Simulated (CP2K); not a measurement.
# PBE/TZV2P-MOLOPT-PBE-GTH (core potential) run of CH2ClNSi (SMILES N#C[SiH2]Cl)

Aim: the energy change on altering one bond length of CH2ClNSi at PBE/TZV2P-MOLOPT-PBE-GTH (core potential), from 2 runs. 

Program for the calculation: CP2K 2026.2.

1 further run of the same task is left out (it didn't finish). Runs told in other sessions of the task aren't counted.

### Step 1. The molecule

The species is CH2ClNSi (6 atoms), meant as a singlet with charge 0. SMILES: `N#C[SiH2]Cl`. The shape is that of a PBE0-D4/def2-TZVP optimisation.

Bond lengths: N1–C2 1.152 Å, C2–Si3 1.845 Å, Si3–Cl4 2.034 Å, Si3–H5 1.475 Å, Si3–H6 1.475 Å. Angles: N1–C2–Si3 179.0°, C2–Si3–Cl4 108.3°, C2–Si3–H5 107.7°, C2–Si3–H6 107.7°, Cl4–Si3–H5 110.1°, Cl4–Si3–H6 110.1°, H5–Si3–H6 112.8°.

### Step 2. The energy at PBE/TZV2P-MOLOPT-PBE-GTH (core potential)

Contents of qs.inp:

```
&GLOBAL
   PROJECT_NAME qs
   RUN_TYPE ENERGY
   PRINT_LEVEL MEDIUM
&END GLOBAL

&FORCE_EVAL
   METHOD QS
   &DFT
      BASIS_SET_FILE_NAME BASIS_MOLOPT_UZH
      POTENTIAL_FILE_NAME POTENTIAL_UZH
      CHARGE 0
      MULTIPLICITY 1
      # Quickstep
      &QS
         METHOD GPW
         EPS_DEFAULT 1.0E-10
      &END QS
      # real-space grids
      &MGRID
         CUTOFF 400
         REL_CUTOFF 50
         NGRIDS 4
      &END MGRID
      # isolated system
      &POISSON
         PERIODIC NONE
         POISSON_SOLVER MULTIPOLE
      &END POISSON
      # SCF settings
      &SCF
         SCF_GUESS ATOMIC
         EPS_SCF 1.0E-06
         MAX_SCF 30
         &OT ON
            MINIMIZER DIIS
            PRECONDITIONER FULL_SINGLE_INVERSE
         &END OT
         &OUTER_SCF
            EPS_SCF 1.0E-06
            MAX_SCF 8
         &END OUTER_SCF
      &END SCF
      &XC
         &XC_FUNCTIONAL PBE
         &END XC_FUNCTIONAL
      &END XC
      # extra output
      &PRINT
         &MOMENTS
            PERIODIC F
            REFERENCE COM
            MAX_MOMENT 1
         &END MOMENTS
         &MO_CUBES
            NLUMO 3
            NHOMO -1
            WRITE_CUBE F
         &END MO_CUBES
         &HIRSHFELD OFF
         &END HIRSHFELD
      &END PRINT
   &END DFT
   # structure
   &SUBSYS
      # box in angstrom
      &CELL
         ABC [angstrom] 9.8 10.6 9.2
         PERIODIC NONE
      &END CELL
      &COORD
         N      0.718400    -2.181700     0.871400
         C      0.411500    -1.147500     0.468400
         Si    -0.052400     0.521300    -0.167200
         Cl    -1.890800     0.388400    -1.028300
         H      0.951900     0.912500    -1.173900
         H     -0.096700     1.443000     0.983200
      &END COORD
      &TOPOLOGY
         &CENTER_COORDINATES
         &END CENTER_COORDINATES
      &END TOPOLOGY
      &KIND N
         BASIS_SET TZV2P-MOLOPT-PBE-GTH-q5
         POTENTIAL GTH-PBE-q5
      &END KIND
      &KIND C
         BASIS_SET TZV2P-MOLOPT-PBE-GTH-q4
         POTENTIAL GTH-PBE-q4
      &END KIND
      &KIND Si
         BASIS_SET TZV2P-MOLOPT-PBE-GTH-q4
         POTENTIAL GTH-PBE-q4
      &END KIND
      &KIND Cl
         BASIS_SET TZV2P-MOLOPT-PBE-GTH-q7
         POTENTIAL GTH-PBE-q7
      &END KIND
      &KIND H
         BASIS_SET TZV2P-MOLOPT-PBE-GTH-q1
         POTENTIAL GTH-PBE-q1
      &END KIND
   &END SUBSYS
&END FORCE_EVAL
```

Run with:

```bash
OMP_NUM_THREADS=1 cp2k.psmp -i qs.inp > qs.out 2>&1
```

Output:

```text
CP2K| version string:                                       CP2K version 2026.2
[...]
 GLOBAL| Method name                                                        CP2K
[...]
 GLOBAL| Run type                                                         ENERGY
[...]
 DFT| Spin restricted Kohn-Sham (RKS) calculation                            RKS
 DFT| Multiplicity                                                             1
[...]
 DFT| Charge                                                                   0
[...]
 FUNCTIONAL| PBE:
 QS| Method:                                                                 GPW
[...]
 QS| Density cutoff [a.u.]:                                                200.0
[...]
 QS| Relative density cutoff [a.u.]:                                        25.0
[...]
                             - Atoms:                                          6
[...]
                             - Spherical basis functions:                    144
[...]
 Number of electrons:                                                         22
[...]
     1 OT DIIS     0.80E-01    1.1     0.12437801       -34.2869721909 -3.43E+01
[...]
    23 OT DIIS     0.80E-01    1.2     0.00000085       -35.7339052757 -3.29E-10
  *** SCF run converged in    23 steps ***
[...]
  Overlap energy of the core charge distribution:               0.00000774450086
  Self energy of the core charge distribution:                -84.95190833198568
  Core Hamiltonian energy:                                     22.16256937410322
  Hartree energy:                                              36.04535139578027
  Exchange-correlation energy:                                 -8.98992545809759
  Total energy:                                               -35.73390527569893
[...]
                     Mulliken Population Analysis
 #  Atom  Element  Kind  Atomic population                           Net charge
       1     N        1          5.528454                             -0.528454
       2     C        2          3.721102                              0.278898
       3     Si       3          3.366446                              0.633554
       4     Cl       4          7.249563                             -0.249563
       5     H        5          1.067536                             -0.067536
       6     H        5          1.066899                             -0.066899
 # Total charge                             22.000000                 -0.000000
[...]
  Dipole moment [Debye]
    X= -0.6598061E-01 Y=  0.2935576E+01 Z= -0.7528180E+00  Total=      3.0312856
[...]
 HOMO - LUMO gap [eV] :    5.972140
 ENERGY| Total FORCE_EVAL ( QS ) energy [hartree]            -35.733905275698930
[...]
```

Run time: 29 s. Hardware: 1 thread of Arm Neoverse V1, shared host; peak memory 0.76 GiB.

### Step 3. The distorted shape, same level

Contents of molecule.xyz:

```xyz
6

N      0.725046    -2.319972     0.698819
C      0.418146    -1.285772     0.295819
Si    -0.045754     0.383028    -0.339781
Cl    -1.884154     0.250128    -1.200881
H      0.958546     0.774228    -1.346481
H     -0.096700     1.443000     0.983200
```

Contents of qs.inp:

```
&GLOBAL
   PROJECT qs
   RUN_TYPE ENERGY
   PRINT_LEVEL MEDIUM
&END

&FORCE_EVAL
   METHOD QS
   &DFT
      BASIS_SET_FILE_NAME BASIS_MOLOPT_UZH
      POTENTIAL_FILE_NAME POTENTIAL_UZH
      CHARGE 0
      MULTIPLICITY 1
      &QS
         METHOD GPW
         EPS_DEFAULT 1.0E-10
      &END
      &MGRID
         CUTOFF 400
         REL_CUTOFF 50
         NGRIDS 4
      &END
      ! no periodic images
      &POISSON
         PERIODIC NONE
         POISSON_SOLVER MULTIPOLE
      &END
      &SCF
         SCF_GUESS ATOMIC
         EPS_SCF 1.0E-06
         MAX_SCF 100
         ADDED_MOS 3
         &DIAGONALIZATION
            ALGORITHM STANDARD
         &END
         &MIXING
            METHOD BROYDEN_MIXING
            ALPHA 0.3
            NBUFFER 8
         &END
      &END
      &XC
         &XC_FUNCTIONAL PBE
         &END
      &END
      ! extra output
      &PRINT
         &MOMENTS
            PERIODIC F
            REFERENCE COM
            MAX_MOMENT 1
         &END
         &MO ON
            ENERGIES T
            OCCUPATION_NUMBERS T
            NDIGITS 6
            &EACH
               QS_SCF 0
            &END
            ADD_LAST NUMERIC
         &END
         &HIRSHFELD OFF
         &END
      &END
   &END
   ! structure
   &SUBSYS
      ! vacuum box
      &CELL
         ABC [angstrom] 9.8 10.8 9.3
         PERIODIC NONE
      &END
      &TOPOLOGY
         COORD_FILE_NAME molecule.xyz
         COORD_FILE_FORMAT XYZ
         &CENTER_COORDINATES
         &END
      &END
      &KIND N
         BASIS_SET TZV2P-MOLOPT-PBE-GTH-q5
         POTENTIAL GTH-PBE-q5
      &END
      &KIND C
         BASIS_SET TZV2P-MOLOPT-PBE-GTH-q4
         POTENTIAL GTH-PBE-q4
      &END
      &KIND Si
         BASIS_SET TZV2P-MOLOPT-PBE-GTH-q4
         POTENTIAL GTH-PBE-q4
      &END
      &KIND Cl
         BASIS_SET TZV2P-MOLOPT-PBE-GTH-q7
         POTENTIAL GTH-PBE-q7
      &END
      &KIND H
         BASIS_SET TZV2P-MOLOPT-PBE-GTH-q1
         POTENTIAL GTH-PBE-q1
      &END
   &END
&END
```

Run with:

```bash
OMP_NUM_THREADS=1 cp2k.psmp qs.inp > qs.out
```

Output:

```text
CP2K| version string:                                       CP2K version 2026.2
[...]
 GLOBAL| Method name                                                        CP2K
[...]
 GLOBAL| Run type                                                         ENERGY
[...]
 DFT| Spin restricted Kohn-Sham (RKS) calculation                            RKS
 DFT| Multiplicity                                                             1
[...]
 DFT| Charge                                                                   0
[...]
 FUNCTIONAL| PBE:
 QS| Method:                                                                 GPW
[...]
 QS| Density cutoff [a.u.]:                                                200.0
[...]
 QS| Relative density cutoff [a.u.]:                                        25.0
[...]
                             - Atoms:                                          6
[...]
                             - Spherical basis functions:                    144
[...]
 Number of electrons:                                                         22
[...]
     1 NoMix/Diag. 0.30E+00    1.2     0.73545875       -35.3149654552 -3.53E+01
[...]
    21 Broy./Diag. 0.30E+00    1.4     0.00000077       -35.7227055770 -2.57E-06
  *** SCF run converged in    21 steps ***
[...]
  Overlap energy of the core charge distribution:               0.00000773270959
  Self energy of the core charge distribution:                -84.95190833198568
  Core Hamiltonian energy:                                     22.04951246272286
  Hartree energy:                                              36.12583125367101
  Exchange-correlation energy:                                 -8.94614869415885
  Total energy:                                               -35.72270557704107
[...]
                     Mulliken Population Analysis
 #  Atom  Element  Kind  Atomic population                           Net charge
       1     N        1          5.525508                             -0.525508
       2     C        2          3.717953                              0.282047
       3     Si       3          3.364258                              0.635742
       4     Cl       4          7.239398                             -0.239398
       5     H        5          1.061377                             -0.061377
       6     H        5          1.091506                             -0.091506
 # Total charge                             22.000000                  0.000000
[...]
  Dipole moment [Debye]
    X= -0.9319732E-01 Y=  0.2773709E+01 Z= -0.9228299E+00  Total=      2.9246817
 ENERGY| Total FORCE_EVAL ( QS ) energy [hartree]            -35.722705577041069
[...]
```

Wall time 30 s (1 thread of Arm Neoverse V1, shared host); peak memory 1.4 GiB.

### Step 4. Results

Level: PBE/TZV2P-MOLOPT-PBE-GTH (core potential).

| quantity | value |
| --- | --- |
| first shape: total energy | -35.73391 Eh |
| first shape: dipole moment | 3.03 D |
| first shape: HOMO energy | -8.28 eV |
| first shape: LUMO energy | -2.31 eV |
| first shape: HOMO–LUMO gap | 5.97 eV |
| distorted shape: total energy | -35.72271 Eh |
| distorted shape: dipole moment | 2.92 D |
| distorted shape: HOMO energy | -8.17 eV |
| distorted shape: LUMO energy | -2.34 eV |
| distorted shape: HOMO–LUMO gap | 5.83 eV |
| energy change with the Si3–H6 bond stretched from 1.475 to 1.696 Å | 0.305 eV |

In words: With the Si3–H6 bond stretched from 1.475 to 1.696 Å the energy rises by 0.30 eV (29.4 kJ/mol). The first shape isn't relaxed at this level, so the change isn't measured from a minimum.
